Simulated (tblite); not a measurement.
# GFN1-xTB run of C2H9B2N (SMILES BN(B)CC)

What is the vertical ionisation energy of C2H9B2N at GFN1-xTB? 

Program for the calculation: tblite 0.8.0.

22 further runs of the same task are left out: 22 set aside as unsound or not needed.

### 1 The structure to begin with

C2H9B2N: 14 atoms, total charge 0, spin state singlet. SMILES: `BN(B)CC`. The shape is that of a PBE0-D4/def2-TZVP optimisation. This is one conformer, not always the lowest.

Bond lengths: B1–N2 1.418 Å, N2–B3 1.418 Å, N2–C4 1.468 Å, C4–C5 1.515 Å, B1–H6 1.199 Å, B1–H7 1.193 Å, B3–H8 1.199 Å, B3–H9 1.193 Å, C4–H10 1.092 Å, C4–H11 1.092 Å, C5–H12 1.093 Å, C5–H13 1.092 Å, C5–H14 1.093 Å. Some angles: B1–N2–B3 121.0°, B1–N2–C4 119.5°, B3–N2–C4 119.5°, N2–C4–C5 111.8°, N2–B1–H6 119.1°, N2–B1–H7 119.2°, N2–B3–H8 119.1°, N2–B3–H9 119.2°, N2–C4–H10 108.6°, N2–C4–H11 108.6°.

### 2 Energy and forces at GFN1-xTB

calc.py reads:

```python
import json
import numpy as np
from ase import Atoms
from ase.units import Bohr
from tblite.ase import TBLite
from ase.units import kJ, mol as mol_
from ase.units import Debye

atoms = Atoms(["B", "N", "B", "C", "C", "H", "H", "H", "H", "H", "H", "H", "H", "H"], positions=Bohr * np.array([
    [-1.760847, -0.510037, 2.934745],
    [-0.420275, -1.104545, 0.691073],
    [1.313171, -3.147339, 0.617562],
    [-0.791228, 0.454668, -1.573197],
    [1.024987, 2.665648, -1.649353],
    [-3.217070, 1.224732, 2.920950],
    [-1.416161, -1.752343, 4.783842],
    [2.404299, -3.597472, -1.315816],
    [1.642928, -4.377362, 2.477431],
    [-0.532336, -0.734726, -3.240313],
    [-2.739725, 1.135536, -1.591338],
    [2.981232, 2.003488, -1.654833],
    [0.722253, 3.802885, -3.345382],
    [0.764394, 3.881686, -0.000189],
]))
start = atoms.get_positions()

atoms.calc = TBLite(
    method="GFN1-xTB",
    multiplicity=1,
    accuracy=0.1,
    spin_polarization=1.0,
    verbosity=0,
)
print(f"Potential energy: {atoms.get_potential_energy() / (kJ / mol_):.6f} kJ/mol")
print(f"Dipole: {np.linalg.norm(atoms.get_dipole_moment()) / Debye:.4f} D")
print("Charges:", np.round(atoms.get_charges(), 4))
print("Forces (eV/angstrom):")
for a, F in zip(atoms, atoms.get_forces()):
    print(f"{a.symbol:<2} {F[0]:11.6f} {F[1]:11.6f} {F[2]:11.6f}")
json.dump(dict(energy=atoms.get_potential_energy(), forces=atoms.get_forces().tolist(), dipole=atoms.get_dipole_moment().tolist(), charges=atoms.get_charges().tolist(),
               symbols=atoms.get_chemical_symbols(), start=start.tolist(), final=atoms.positions.tolist()), open("results.json", "w"))
```

Started as:

```
$ python calc.py
```

The log of the run:

```text
Potential energy: -39542.172759 kJ/mol
Dipole: 1.6642 D
Charges: [ 0.2706 -0.3098  0.2705  0.0901 -0.0924 -0.0994 -0.0903 -0.0994 -0.0904
  0.0257  0.0257  0.0343  0.0306  0.0343]
Forces (eV/angstrom):
B    -0.317140    0.269140    0.314474
N     0.094038    0.080885    0.042896
B     0.367051   -0.315903   -0.203196
C    -0.289436   -0.241334   -0.120103
C     0.338100    0.291200    0.128637
H     0.143348   -0.206269    0.072398
H    -0.064680    0.155955   -0.205400
H    -0.088469   -0.007669    0.247822
H    -0.026639    0.122814   -0.232830
H     0.059608   -0.051923   -0.079319
H    -0.085566    0.069182    0.028486
H    -0.069114   -0.010965    0.008230
H    -0.050650   -0.092123    0.035843
H    -0.010453   -0.062991   -0.037938
```

It took 0.4 s on 1 thread of Intel Xeon at 2.50GHz (Skylake/Cascade Lake), shared host.

### 3 The doublet cation, same level

script.py reads:

```python
import json
import numpy as np
from ase import Atoms
from tblite.ase import TBLite
from ase.units import Debye

atoms = Atoms(
    symbols=["B", "N", "B", "C", "C", "H", "H", "H", "H", "H", "H", "H", "H", "H"],
    positions=[
        [-0.931800, -0.269900, 1.553000],
        [-0.222400, -0.584500, 0.365700],
        [0.694900, -1.665500, 0.326800],
        [-0.418700, 0.240600, -0.832500],
        [0.542400, 1.410600, -0.872800],
        [-1.702400, 0.648100, 1.545700],
        [-0.749400, -0.927300, 2.531500],
        [1.272300, -1.903700, -0.696300],
        [0.869400, -2.316400, 1.311000],
        [-0.281700, -0.388800, -1.714700],
        [-1.449800, 0.600900, -0.842100],
        [1.577600, 1.060200, -0.875700],
        [0.382200, 2.012400, -1.770300],
        [0.404500, 2.054100, -0.000100],
    ],
)
start = atoms.get_positions()

atoms.calc = TBLite(
    method="GFN1-xTB",
    charge=1,
    multiplicity=2,
    accuracy=0.1,
    spin_polarization=1.0,
)
print(f"Potential energy: {atoms.get_potential_energy():.6f} eV")
print(f"Dipole: {np.linalg.norm(atoms.get_dipole_moment()) / Debye:.4f} D")
for a, q in zip(atoms, atoms.get_charges()):
    print(f"{a.symbol}{a.index + 1} {q:+.4f}")
print("Forces (eV/angstrom):")
for a, F in zip(atoms, atoms.get_forces()):
    print(f"{a.symbol:<2} {F[0]:11.6f} {F[1]:11.6f} {F[2]:11.6f}")
json.dump(dict(energy=atoms.get_potential_energy(), forces=atoms.get_forces().tolist(), dipole=atoms.get_dipole_moment().tolist(), charges=atoms.get_charges().tolist(),
               symbols=atoms.get_chemical_symbols(), start=start.tolist(), final=atoms.positions.tolist()), open("results.json", "w"))
```

Started as:

```
$ python script.py
```

The log of the run:

```text
------------------------------------------------------------
  cycle        total energy    energy error   density error
------------------------------------------------------------
      1     -14.42295590202  -1.4611453E+01   3.9669940E-01
      2     -14.48892282455  -6.5966923E-02   2.1976596E-01
      3     -14.48424587137   4.6769532E-03   1.3747358E-01
      4     -14.51212381268  -2.7877941E-02   3.6870197E-02
      5     -14.50529768216   6.8261305E-03   3.6533186E-02
      6     -14.51172785744  -6.4301753E-03   2.3335541E-02
      7     -14.51347596230  -1.7481049E-03   2.0161336E-02
      8     -14.51504394130  -1.5679790E-03   8.8360395E-03
      9     -14.51525110086  -2.0715956E-04   1.6810155E-03
     10     -14.51522310852   2.7992337E-05   2.8348119E-03
     11     -14.51521306586   1.0042658E-05   2.9441765E-03
     12     -14.51526138646  -4.8320598E-05   3.7627862E-04
     13     -14.51526124443   1.4202973E-07   3.5220444E-04
     14     -14.51526198960  -7.4516580E-07   7.4506802E-05
     15     -14.51526196400   2.5591930E-08   1.0372976E-04
     16     -14.51526201605  -5.2049886E-08   3.0999174E-06
     17     -14.51526201604   1.1210588E-11   3.3187743E-06
     18     -14.51526201608  -3.5385028E-11   2.1290804E-06
     19     -14.51526201610  -2.2071234E-11   5.1822671E-07
------------------------------------------------------------

 total:                                   0.047 sec
Potential energy: -394.980398 eV
Dipole: 2.7680 D
B1 +0.3775
N2 -0.2924
B3 +0.3776
C4 +0.0920
C5 -0.0853
H6 +0.0621
H7 +0.0282
H8 +0.0623
H9 +0.0284
H10 +0.0708
H11 +0.0715
H12 +0.0630
H13 +0.0819
H14 +0.0625
Forces (eV/angstrom):
B     0.335164   -0.356885   -0.077602
N     0.048457    0.451364   -0.443459
B    -0.273804    0.167444    0.377089
C    -0.284508   -0.171798   -0.216994
C     0.402648    0.385508    0.124700
H     0.055526   -0.161568    0.166409
H    -0.184289    0.159345    0.055392
H    -0.005669   -0.111151    0.211952
H     0.133301   -0.110297   -0.180064
H     0.068937   -0.088432   -0.088571
H    -0.117251    0.072607    0.051772
H    -0.082808   -0.006370    0.016668
H    -0.096440   -0.157023    0.049864
H     0.000737   -0.072744   -0.047155
```

Wall time 0.51 s (1 thread of Intel Xeon at 2.50GHz (Skylake/Cascade Lake), shared host).

### 4 Outcome

Level: GFN1-xTB.

```
                                          quantity         value
                     singlet C2H9B2N: total energy  -15.06082 Eh
                    singlet C2H9B2N: dipole moment        1.66 D
         singlet C2H9B2N: largest force on an atom    0.525 eV/Å
                      doublet cation: total energy  -14.51526 Eh
          doublet cation: largest force on an atom    0.635 eV/Å
vertical ionisation energy (to the doublet cation)     14.845 eV
```

The vertical ionisation energy comes to 14.85 eV (342 kcal/mol). The largest force (singlet C2H9B2N) is 0.53 eV/Å: the shape isn't a stationary point for this species at this level. No empirical shift is applied, and without it xTB methods put this difference several eV too high. Mulliken charges (singlet C2H9B2N) run from -0.31 on N2 to +0.27 on B1. Mulliken charges (doublet cation) run from -0.29 on N2 to +0.38 on B3.
